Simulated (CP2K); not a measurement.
# CH5GeO (SMILES O[CH2][GeH2]) at GFN2-xTB

What is the vertical electron affinity of CH5GeO at GFN2-xTB? 

The results are computed with CP2K 2026.2.

1 further run of the same task is left out (set aside as unsound or not needed).

### Step 1. The structure to begin with

The species is CH5GeO (8 atoms), meant as a doublet with charge 0. As SMILES, `O[CH2][GeH2]`. Geometry: a GFN2-xTB relaxation, a rough one for these elements and not checked as a minimum. This is one conformer, not always the lowest.

Bond lengths: O1–C2 1.390 Å, C2–Ge3 2.066 Å, O1–H4 0.965 Å, C2–H5 1.097 Å, C2–H6 1.088 Å, Ge3–H7 1.580 Å, Ge3–H8 1.572 Å. Angles: O1–C2–Ge3 111.7°, O1–C2–H5 112.3°, O1–C2–H6 107.4°, Ge3–C2–H5 103.9°, Ge3–C2–H6 112.3°, C2–O1–H4 108.8°, C2–Ge3–H7 99.5°, C2–Ge3–H8 103.4°, H5–C2–H6 109.3°, H7–Ge3–H8 96.9°.

### Step 2. The energy at GFN2-xTB

molecule.inp reads:

```
&GLOBAL
 PROJECT_NAME molecule
 RUN_TYPE ENERGY
 PRINT_LEVEL MEDIUM
&END GLOBAL
&FORCE_EVAL
 METHOD QS
 &DFT
  MULTIPLICITY 2
  SPIN_POLARIZED T
  &QS
   METHOD XTB
   EPS_DEFAULT 1.0E-10
   &XTB
    GFN_TYPE TBLITE
    &TBLITE
     METHOD GFN2
    &END TBLITE
    CHECK_ATOMIC_CHARGES F
   &END XTB
  &END QS
  &POISSON
   PERIODIC NONE
   POISSON_SOLVER ANALYTIC
  &END POISSON
  &SCF
   SCF_GUESS ATOMIC
   EPS_SCF 1.0E-06
   MAX_SCF 150
   ADDED_MOS 8
   &DIAGONALIZATION
    ALGORITHM STANDARD
   &END DIAGONALIZATION
   &MIXING
    METHOD DIRECT_P_MIXING
    ALPHA 0.4
   &END MIXING
   &SMEAR ON
    METHOD FERMI_DIRAC
    ELECTRONIC_TEMPERATURE [K] 300
   &END SMEAR
  &END SCF
  &PRINT
   &MOMENTS
    PERIODIC F
    REFERENCE COM
    MAX_MOMENT 1
   &END MOMENTS
   &MO ON
    ENERGIES T
    OCCUPATION_NUMBERS T
    NDIGITS 6
    &EACH
     QS_SCF 0
    &END EACH
    ADD_LAST NUMERIC
   &END MO
   &HIRSHFELD OFF
   &END HIRSHFELD
  &END PRINT
 &END DFT
 &SUBSYS
  &CELL
   ABC 14 13.7 11.9
   PERIODIC NONE
  &END CELL
  &COORD
   SCALED T
   O    0.37891893   0.54945985   0.44953866
   C    0.47219393   0.56297810   0.48650588
   Ge   0.56327964   0.45827883   0.42215546
   H    0.35811464   0.48490511   0.47087395
   H    0.47885321   0.55441825   0.57784454
   H    0.49347679   0.63657664   0.46300756
   H    0.50491393   0.36342336   0.45349664
   H    0.64188536   0.44788686   0.51577143
  &END COORD
 &END SUBSYS
&END FORCE_EVAL
```

Run with:

```
$ OMP_NUM_THREADS=1 cp2k.psmp -i molecule.inp -o molecule.out
```

Output:

```text
CP2K| version string:                                       CP2K version 2026.2
[...]
 GLOBAL| Method name                                                        CP2K
[...]
 GLOBAL| Run type                                                         ENERGY
[...]
                             - Atoms:                                          8
[...]
                             - Spherical basis functions:                     22
[...]
 Number of electrons:                                                         10
[...]
  *** SCF run converged in    14 steps ***
[...]
  Fermi energy:                                                -0.34571463031916
[...]
 TB_DIPOLE| Moment [Debye]          0.19164492      -0.30016956       0.20583092
 TB_DIPOLE| Derivative [a.u.]       0.00000000       0.00000000       0.00000000
[...]
 ENERGY| Total FORCE_EVAL ( QS ) energy [hartree]            -10.613606671339371
[...]
```

It took 0.3 s on 1 thread of Arm Neoverse V1, shared host.

### Step 3. The singlet anion, same level

run.inp reads:

```
&GLOBAL
 PROJECT_NAME run
 RUN_TYPE ENERGY
 PRINT_LEVEL MEDIUM
&END GLOBAL

&FORCE_EVAL
 METHOD QUICKSTEP
 &DFT
  CHARGE -1
  &QS
   METHOD XTB
   EPS_DEFAULT 1.0E-10
   &XTB
    GFN_TYPE TBLITE
    &TBLITE
     METHOD GFN2
    &END TBLITE
    CHECK_ATOMIC_CHARGES F
   &END XTB
  &END QS
  &POISSON
   PERIODIC NONE
   POISSON_SOLVER ANALYTIC
  &END POISSON
  &SCF
   SCF_GUESS ATOMIC
   EPS_SCF 1.0E-06
   MAX_SCF 150
   ADDED_MOS 8
   &DIAGONALIZATION
    ALGORITHM STANDARD
   &END DIAGONALIZATION
   &MIXING
    METHOD DIRECT_P_MIXING
    ALPHA 0.4
   &END MIXING
  &END SCF
  &PRINT
   &MOMENTS
    PERIODIC F
    REFERENCE COM
    MAX_MOMENT 1
   &END MOMENTS
   &MO ON
    ENERGIES T
    OCCUPATION_NUMBERS T
    NDIGITS 6
    &EACH
     QS_SCF 0
    &END EACH
    ADD_LAST NUMERIC
   &END MO
   &HIRSHFELD OFF
   &END HIRSHFELD
  &END PRINT
 &END DFT
 &SUBSYS
  &CELL
   ABC 14 13.7 11.9
   PERIODIC NONE
  &END CELL
  &COORD
   SCALED T
   O    0.37891893   0.54945985   0.44953866
   C    0.47219393   0.56297810   0.48650588
   Ge   0.56327964   0.45827883   0.42215546
   H    0.35811464   0.48490511   0.47087395
   H    0.47885321   0.55441825   0.57784454
   H    0.49347679   0.63657664   0.46300756
   H    0.50491393   0.36342336   0.45349664
   H    0.64188536   0.44788686   0.51577143
  &END COORD
 &END SUBSYS
&END FORCE_EVAL
```

Run with:

```
$ OMP_NUM_THREADS=1 cp2k.psmp -i run.inp > run.out 2>&1
```

Output:

```text
CP2K| version string:                                       CP2K version 2026.2
[...]
 GLOBAL| Method name                                                        CP2K
[...]
 GLOBAL| Run type                                                         ENERGY
[...]
                             - Atoms:                                          8
[...]
                             - Spherical basis functions:                     22
[...]
 Number of electrons:                                                         20
[...]
  *** SCF run converged in    11 steps ***
[...]
  Fermi energy:                                                 0.08176546038974
[...]
 TB_DIPOLE| Moment [Debye]          0.26141041       0.00250572      -2.16181805
 TB_DIPOLE| Derivative [a.u.]       0.00000000       0.00000000       0.00000000
[...]
 ENERGY| Total FORCE_EVAL ( QS ) energy [hartree]            -10.831071763377251
[...]
```

It took 0.26 s on 1 thread of Arm Neoverse V1, shared host.

### Step 4. Outcome

At GFN2-xTB:

```
                                                 quantity         value
                             doublet CH5GeO: total energy  -10.61361 Eh
doublet CH5GeO: dipole moment (from atomic charges alone)        0.41 D
       doublet CH5GeO: HOMO energy (highest over α and β)      -9.59 eV
        doublet CH5GeO: LUMO energy (lowest over α and β)      -9.22 eV
                              singlet anion: total energy  -10.83107 Eh
                               singlet anion: HOMO energy      -2.59 eV
                               singlet anion: LUMO energy       3.12 eV
                             singlet anion: HOMO–LUMO gap       5.71 eV
        vertical electron affinity (to the singlet anion)      5.918 eV
```

**Reading.** At fixed nuclei the extra electron is bound by 5.92 eV (571 kJ/mol). A minimal valence basis can't be trusted even for the sign of an electron affinity. xTB total energies overstate such differences by several eV unless an empirical shift is taken off; none is applied here. The dipole (doublet CH5GeO) comes from point charges on the atoms alone, without atomic dipoles, so it is partial.
